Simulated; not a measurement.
**CdHO: properties of a relaxed candidate**

The task, for CdHO: compute bands, density of states and charges and repeat the electronic structure at other levels of theory.

Method: DFT PBE, scalar-relativistic, plane waves, PAW, unless a step names another level.

1 further run of the same task is left out (set aside as unsound or not needed).

## 1. The starting structure

Symmetry: P4/nmm, No. 129, tetragonal system. The conventional cell has a = 4.362 Å, b = 4.362 Å, c = 32.795 Å, α = 90.00°, β = 90.00°, γ = 90.00°. Around Cd (site symmetry -4m2) lie 4 O at 2.51 Å. H (site symmetry 4mm) is surrounded by 1 O at 0.98 Å. O (site symmetry 4mm) is surrounded by 1 H at 0.98 Å.

Structure file:

```cif
data_structure
_symmetry_space_group_name_H-M 'P4/nmm:1'
_symmetry_Int_Tables_number 129
_cell_length_a 4.3623
_cell_length_b 4.3623
_cell_length_c 32.7952
_cell_angle_alpha 90.000
_cell_angle_beta 90.000
_cell_angle_gamma 90.000
_cell_volume 624.09
loop_
_atom_site_label
_atom_site_type_symbol
_atom_site_symmetry_multiplicity
_atom_site_Wyckoff_symbol
_atom_site_fract_x
_atom_site_fract_y
_atom_site_fract_z
_atom_site_occupancy
Cd1 Cd 2 a 0.00000 0.00000 0.00000 1
H1 H 2 c 0.50000 0.00000 0.93217 1
O1 O 2 c 0.00000 0.50000 0.03785 1
```

It is the end of an earlier relaxation with the same method, from a generated guess; it is a trial structure. At a tolerance of 0.05 Å it has layer group p4/nmm (No. 64); it has 3.17 Å²/atom, an uncorrected energy of -0.56 eV/atom over the elements.

It is a sheet, periodic along a and b, with vacuum along c; volumes and pressures of the box carry no meaning, and space groups named for it are those of the box.

## 2. Bands, states and charges

input.yaml

```yaml
crystal:
  lattice:
    - [4.36232702, 0.0, 0.0]
    - [0.0, 4.36232702, 0.0]
    - [0.0, 0.0, 32.7951986044]
  atoms:
    - { symbol: Cd, position: [0.0, 0.0, 0.2744304161] }
    - { symbol: Cd, position: [0.5, 0.5, 0.2744304161] }
    - { symbol: H, position: [0.5, 0.0, 0.2066010142] }
    - { symbol: H, position: [0.0, 0.5, 0.342259818] }
    - { symbol: O, position: [0.0, 0.5, 0.3122754863] }
    - { symbol: O, position: [0.5, 0.0, 0.236585346] }
  periodic: [true, true, false]
basis:
  ecutwfc: 420
kpoints:
  mp_grid: { grid: [10, 10, 1] }
  band_path:
    path: [[0.0, 0.0, 0.0], [0.0, 0.5, 0.0], [0.5, 0.5, 0.0], [0.0, 0.0, 0.0]]
    npoints: 14
hamiltonian:
  xc: pbe
scf:
  occupations: { method: gaussian, width: 0.1 }
  n_extra_bands: 15
output:
  forces: true
  stress: true
  eigenvalues: true
  populations: true
  dos: { projected: true, de: 0.02, nscf_kmesh: { grid: [12, 12, 1] } }
  bader: true
  write_density: true
  write_potential: true
  elf: true
  volumetric_format: npy
```

The run is started by

```sh
> dft run input.yaml --threads 1 --pin off --max-ram 2048MiB --backend cpu --events-out ev --progress --plain --runs-dir out
```

Log:

```text
Warning: RAYON_NUM_THREADS=1 ignored (pool sized by the plan → 1); use --threads N
scf.n_extra_bands = 15 over 27 filled bands (N_el = 54.0): the run solves 42 bands
Engine: dft, aarch64-unknown-linux-gnu
Pseudopotentials: kind: paw
Pseudopotential: Cd, paw, valence charge 20, recommended cutoff 420 eV (normal), Cd.paw
Pseudopotential: H, paw, valence charge 1, recommended cutoff 420 eV (normal), H.paw
Pseudopotential: O, paw, valence charge 6, recommended cutoff 420 eV (normal), O.paw
Functional definition: PBE
  parameter kappa = 0.804
  parameter beta = 0.06672455060314922
  exchange = pbe_x(kappa = kappa, mu = beta*pi^2/3)
  correlation = pbe_c(beta = beta)
Crystal: 6 atoms, lattice volume = 624.089 Å³
Basis set: ecut = 420 eV, 12261 PW (Γ), exchange–correlation on 60×60×450 points (8 copies of the dense FFT grid, shifted against one another)
Bands: 42, of which v1, the nominal top of the filled ones, is band 27 counted from 1 (26 counted from 0)
Symmetry: 16 space group operations
Space group: P4/nmm (ITA 129), of the structure as read, at distance tolerance 8.5e-5 Å
k-points: 21 of 100
Non-local potential: Cd, projectors of the file, l = 0: 3, l = 1: 2, l = 2: 2, l = 3: 1
Non-local potential: H, projectors of the file, l = 0: 2, l = 1: 1
Non-local potential: O, projectors of the file, l = 0: 2, l = 1: 2, l = 2: 1
PAW form: soft (Blöchl's): semilocal exchange-correlation on the pseudo side does not see the compensation charge
PAW one-centre angular grid: Cd, 590 points (default); XC on 64 Gauss nodes
PAW one-centre angular grid: H, 110 points (default); XC on 64 Gauss nodes
PAW one-centre angular grid: O, 110 points (default); XC on 64 Gauss nodes
Initial density: superposition of atomic densities (neutral atoms: chi_scale 0, normalization atom), corrected by the library's trained network
Initial wavefunctions: pseudopotential atomic-orbital guess
Functional: x = pbe(κ = 0.804, μ = 0.2195149727645171), c = pbe(β = 0.06672455060314922)
SCF iter   1: F=—  HF=-17673.934827 eV  |F-HF|=—  |Δ(HF+E_count)|=         —  Δρ=2.43e-3  dr2=4.75e-2  ethr=1.77e-3  ⟨swp⟩=12.1  Hψ=5732  notcnv=0  defer=76
preconditioner: auto → LDOS  [insulator: Δε(μ)=0.263 eV  Ē_g=13.119 eV  σ=0.100 eV  W_gap=0.60  n_scr=62 (ndim 8)  ℏωp=9.2 eV  f_vac=0.826  D(μ)=1.04/eV (n_scr^D=4)  ε∞_Penn≈1.5  β→1.0]
SCF iter   2: F=—  HF=-17673.934615 eV  |F-HF|=—  |Δ(HF+E_count)|=   2.12e-4  Δρ=1.81e-3  dr2=1.86e-2  ethr=8.79e-5  ⟨swp⟩=3.0  Hψ=1798  notcnv=0  defer=195
SCF iter   3: F=—  HF=-17673.931320 eV  |F-HF|=—  |Δ(HF+E_count)|=   3.29e-3  Δρ=3.33e-4  dr2=6.22e-4  ethr=3.45e-5  ⟨swp⟩=2.3  Hψ=1225  notcnv=0  defer=195
SCF iter   4: F=—  HF=-17673.931210 eV  |F-HF|=—  |Δ(HF+E_count)|=   1.11e-4  Δρ=1.01e-4  dr2=5.05e-5  ethr=1.15e-6  ⟨swp⟩=3.2  Hψ=1494  notcnv=0  defer=195
SCF iter   5: F=—  HF=-17673.930996 eV  |F-HF|=—  |Δ(HF+E_count)|=   2.14e-4  Δρ=3.26e-5  dr2=5.50e-6  ethr=9.35e-8  ⟨swp⟩=2.4  Hψ=1395  notcnv=0  defer=188
SCF iter   6: F=—  HF=-17673.930999 eV  |F-HF|=—  |Δ(HF+E_count)|=   3.05e-6  Δρ=8.62e-6  dr2=4.17e-7  ethr=1.02e-8  ⟨swp⟩=3.0  Hψ=1373  notcnv=0  defer=188
SCF iter   7: F=-17673.931000 eV  HF=-17673.931000 eV  |F-HF|=8.53e-8  |Δ(HF+E_count)|=   8.16e-7  Δρ=1.94e-6  dr2=2.12e-8  ethr=1.85e-10  ⟨swp⟩=29.0  Hψ=9801  notcnv=0
SCF 1 converged in 7 iterations: F = -17673.931000 eV  dr2 = 2.12e-8
NSCF: frozen V_eff on 43 k-points
NSCF: frozen V_eff on 28 k-points
WARN: The input density's exchange-correlation potential varies sharply where the density is thin. Do not read a vacuum level from v_tot or v_xc, or from such a field of the output density. On a cell that repeats whose density bears no net charge and no dipole along the vacuum's axis use v_es (v_loc + v_h of the components); under efield.dipole_correction with no amplitude use v_es + v_field, which holds any external_charges[].barrier, or the levels of the report's work_function block, which leave it out; under a non-zero efield.amplitude the vacuum is tilted and has no level; on a cell that repeats and bears such a dipole with no correction it is tilted too, and efield.dipole_correction with no amplitude gives each side of its ramp a level where efield: is served; in a cell that repeats whose density bears a net charge (total_charge, or a fill off its count) it is curved and has none; of a slab under crystal.periodic whose density bears no net charge use v_es, which has a level on each side, short of where the two are joined; of another it falls or rises all the way out and has none; of a slab beside external_charges read slab_vacuum_level instead, which it has where they leave it neutral. The grid or the basis barely resolves most such structure, and the values can differ between equally converged runs; as a rule a tighter scf.convergence.dr2_threshold does not remove it. Where the density itself ripples (under the LDA too) a higher basis.ecutwfc lessens it. The files hold the spikes' plane waves up to the density's cutoff. Files: v_tot and the like, and their columns of v_z.tsv (output.write_potential); v_xc and the like, and their columns of v_comp_z.tsv (output.write_potential_components); where files of the output density stand in their place, no point of their own thin density is over the threshold below, and this is of outcome.potential() and, of a run that writes arrays (npy), the arrays of these names. Measured: with its Gaussian average of σ = 0.25 Å subtracted twice, the exchange-correlation potential is over 0.1 eV at 16 of the grid points where the equally averaged density (valence and model cores) is under 1e-3 e/Å³, and 0.107 eV at the most among them, at an averaged density of 3.0e-7 e/Å³. See output.write_potential in the manual, Limitations
SCF converged after 7 iterations
Free energy (F): -17673.931000 eV
Harris-Foulkes:  -17673.931000 eV  (|F-HF|=8.53e-8)
Internal energy: -17673.925797 eV  (E = F + TS)
E sigma→0 (E₀):  -17673.928399 eV
Entropy (-TS):   -0.005203 eV (-0.867 meV/atom)
Fermi energy:    -2.567232 eV
--- Per-component energies (eV) ---
  E_band       = -1653.347430
  E_kinetic    = 1385.026320
  E_local      = -108005.420171  (includes V_loc(G=0)·N_el)
  E_nonlocal   = 166.722164
  E_hartree    = 53303.258678
  E_xc         = -516.299687
  E_vxc        = -650.860573  (∫ρ·V_xc dr)
  E_paw        = -8484.623193  (= ΣΔE_a)
  E_vpaw       = -1155.351579  (= ΣTr[D̂ρ^β])
  E_aug_tail   = 0.002305  (compensation charges beyond the density's cutoff)
  E_ewald      = 44477.407787
  E_smearing   = -0.005203  (= −TS)
  E_closure    = 0.000000  (closes the sum)
  Σ components = -17673.931000   (vs F -17673.931000, Δ=0.00e0)
--- Forces (eV/Å), atoms counted from 1 ---
  atom   1  Cd     0.00000000     0.00000000    -0.00000000
  atom   2  Cd     0.00000000     0.00000000     0.00000000
  atom   3  H      0.00000000     0.00000000    -0.00119560
  atom   4  H      0.00000000     0.00000000     0.00119560
  atom   5  O     -0.00000000     0.00000000    -0.00194257
  atom   6  O     -0.00000000     0.00000000     0.00194257
  max |Σ_I F_I| component: 2.60e-18 eV/Å
--- 2D stress c σ (N/m, compression-positive) ---
        0.002392       0.000000       0.000000
        0.000000       0.002392       0.000000
        0.000000       0.000000       0.000000
  P = ½ c Tr σ = 0.0024 N/m
--- Band table (eV; the first three rows and the last of 21) ---
  k-point 0: bands = ["-105.6597", "-105.6574", "-66.7368", "-66.7368", "-66.7315", "-66.7281", "-66.7159", "-66.7159", "-22.9466", "-22.8934", "-12.5192", "-12.3859", "-12.2627", "-11.9013", "-11.9013", "-11.4367", "-11.4367", "-11.3259", "-11.1954", "-10.8955", "-10.5149", "-9.3105", "-7.0426", "-7.0426", "-6.2237", "-6.2237", "-5.7159", "-2.1243", "-0.6213 (-0.6214°)", "-0.3232 (-0.3232°)", "-0.2101 (-0.2140°)", "0.3037", "0.3929", "1.1359", "1.2479", "1.7101", "1.7101", "2.3360", "2.4263", "3.2668", "3.8396", "3.8919"]
  k-point 1: bands = ["-105.6597", "-105.6575", "-66.7363", "-66.7363", "-66.7315", "-66.7282", "-66.7164", "-66.7164", "-22.9437", "-22.8931", "-12.4898", "-12.3520", "-12.2396", "-11.8885", "-11.8853", "-11.4487", "-11.4415", "-11.3364", "-11.2168", "-10.9436", "-10.5152", "-9.3408", "-7.1405", "-7.0028", "-6.4685", "-6.2321", "-5.4303", "-2.0043", "-0.5535 (-0.5536°)", "-0.5402 (-0.5402°)", "-0.1312 (-0.1350°)", "0.3804", "0.4655", "1.2102", "1.2906", "1.7799", "1.9399", "2.4087", "2.5561", "3.0737", "3.9087", "3.9676"]
  k-point 2: bands = ["-105.6595", "-105.6576", "-66.7348", "-66.7348", "-66.7312", "-66.7285", "-66.7180", "-66.7179", "-22.9357", "-22.8929", "-12.4051", "-12.2582", "-12.1709", "-11.8514", "-11.8376", "-11.4841", "-11.4566", "-11.3678", "-11.2814", "-11.0751", "-10.5066", "-9.4429", "-7.3602", "-6.8969", "-6.8241", "-6.2582", "-4.9468", "-1.7461", "-0.9848 (-0.9848°)", "-0.3508 (-0.3510°)", "0.1042 (0.1006°)", "0.6107", "0.6909", "1.4329", "1.4892", "1.9892", "2.3817", "2.4723", "2.6318", "2.9583", "3.8545", "4.0583"]
  k-point 20: bands = ["-105.6586", "-105.6586", "-66.7386", "-66.7386", "-66.7298", "-66.7298", "-66.7143", "-66.7143", "-22.8882", "-22.8882", "-12.0888", "-12.0888", "-11.8670", "-11.8670", "-11.6378", "-11.6378", "-11.3212", "-11.3212", "-11.3149", "-11.3149", "-10.2598", "-10.2598", "-7.8649", "-7.8649", "-6.7823", "-6.7823", "-1.4107", "-1.4107", "-1.3075", "-1.3075", "1.9792 (1.9792°)", "1.9792 (1.9792°)", "1.9829 (1.9829°)", "1.9829 (1.9829°)", "2.9551 (2.9550°)", "2.9551 (2.9550°)", "3.4109 (3.4106°)", "3.4109 (3.4106°)", "3.8621", "3.8621", "4.1142", "4.1142"]
  ° read free of the cell's end (the report's vacuum.weakly_bound_levels)
--- Löwdin populations: 6 sites ---
  site symbol       q [e]
     0     Cd     19.1473
     1     Cd     19.1473
     2      H      0.6359
     3      H      0.6359
     4      O      6.9956
     5      O      6.9956
  spilling = 0.008194 (of n_electrons = 54.000000)
--- Bader charges: 6 sites ---
  site symbol  charge [e]  shift [e]
     0     Cd      0.6802     0.0006
     1     Cd      0.6802     0.0006
     2      H      0.4992     0.0009
     3      H      0.4992     0.0008
     4      O     -1.1794     0.0015
     5      O     -1.1794     0.0015
  estimated error of the sums over rays = 1.6e-4 e
```

It took 2.8 min on 1 thread of Arm Neoverse V1, shared host; peak memory 1 GiB.

Per atom:

```csv
atom,Löwdin electrons,Bader charge (e),Bader volume (Å³)
Cd1,19.15,+0.68,25.9
Cd2,19.15,+0.68,25.9
H3,0.64,+0.50,4.5
H4,0.64,+0.50,4.5
O5,7.00,-1.18,18.5
O6,7.00,-1.18,18.5
```

The Löwdin counts miss 0.44 of the 54 electrons, which the atomic orbitals do not span, so they are no charges.

From bands.tsv, the levels nearest the Fermi level at the path's corners, in eV from the Fermi level:

| point | band 24 | band 25 | band 26 | band 27 | band 28 | band 29 | band 30 | band 31 |
| --- | --- | --- | --- | --- | --- | --- | --- | --- |
| Γ | -4.47 | -3.66 | -3.66 | -3.15 | 0.44 | 1.95 | 2.24 | 2.36 |
| X | -5.00 | -3.91 | -3.91 | -0.61 | -0.61 | 2.74 | 2.74 | 3.54 |
| M | -5.30 | -4.21 | -4.21 | 1.16 | 1.16 | 1.26 | 1.26 | 4.55 |
| Γ | -4.47 | -3.66 | -3.66 | -3.15 | 0.44 | 1.95 | 2.24 | 2.36 |

States per cell in windows of 1 eV, from dos.tsv and pdos.tsv (zero at the Fermi level):

```csv
from,to,total,Cd 5s,H 1s,O 2p
-8,-7,3.39,0.31,0.28,1.81
-7,-6,0.61,0.00,0.06,0.33
-6,-5,1.09,0.25,0.01,0.75
-5,-4,4.94,0.48,0.03,3.98
-4,-3,1.98,0.02,0.00,1.80
-3,-2,0.39,0.20,0.02,0.12
-2,-1,0.70,0.36,0.04,0.22
-1,0,0.90,0.49,0.05,0.24
0,1,1.45,0.62,0.16,0.23
1,2,1.57,0.62,0.14,0.19
2,3,3.27,0.22,0.38,0.17
3,4,4.87,0.07,0.44,0.15
4,5,6.89,0.03,0.25,0.13
```

The solved bands begin to run out at 5.7 eV, so nothing above is shown.

Below -8 eV lie 40 or so more states.

Density in a lattice plane of the grid's cell (edges 4.36 and 32.80 Å, at 0.000 of the third edge), which holds Cd and H and O.

Ten even steps from '0' (0.00 e/Å³) to '9' (3.66 e/Å³):
```
000000
000000
000000
000000
000000
000000
000000
000000
000000
000000
000000
000000
000000
400000
511911
000200
000000
000000
000000
000000
```
Columns run along the first of these edges and rows up along the second, over one cell in 6 and 20 even steps from the bottom left corner. Atoms in the plane (fractional): Cd at (0.00, 0.27), H at (0.50, 0.21), O at (0.50, 0.24).

ELF in the same plane.

Ten even steps from ' ' (0.00) to '@' (0.98):
```
            
            
            
            
            
            
            
            
            
            
            
            
            
--::..  ..::
--..**##**..
    ++@@++  
            
            
            
            
```
Columns run along the first of these edges and rows up along the second, over one cell in 6 and 20 even steps from the bottom left corner. Atoms in the plane (fractional): Cd at (0.00, 0.27), H at (0.50, 0.21), O at (0.50, 0.24).

Both are smooth fields of the valence electrons: close to the nuclei they are not physical.

Maxima of ELF outside the ion cores: 0.98 at H; 0.86 beside O, off the lines to its neighbours, 0.6 Å from O.

(Continued in part 2 of 2.)
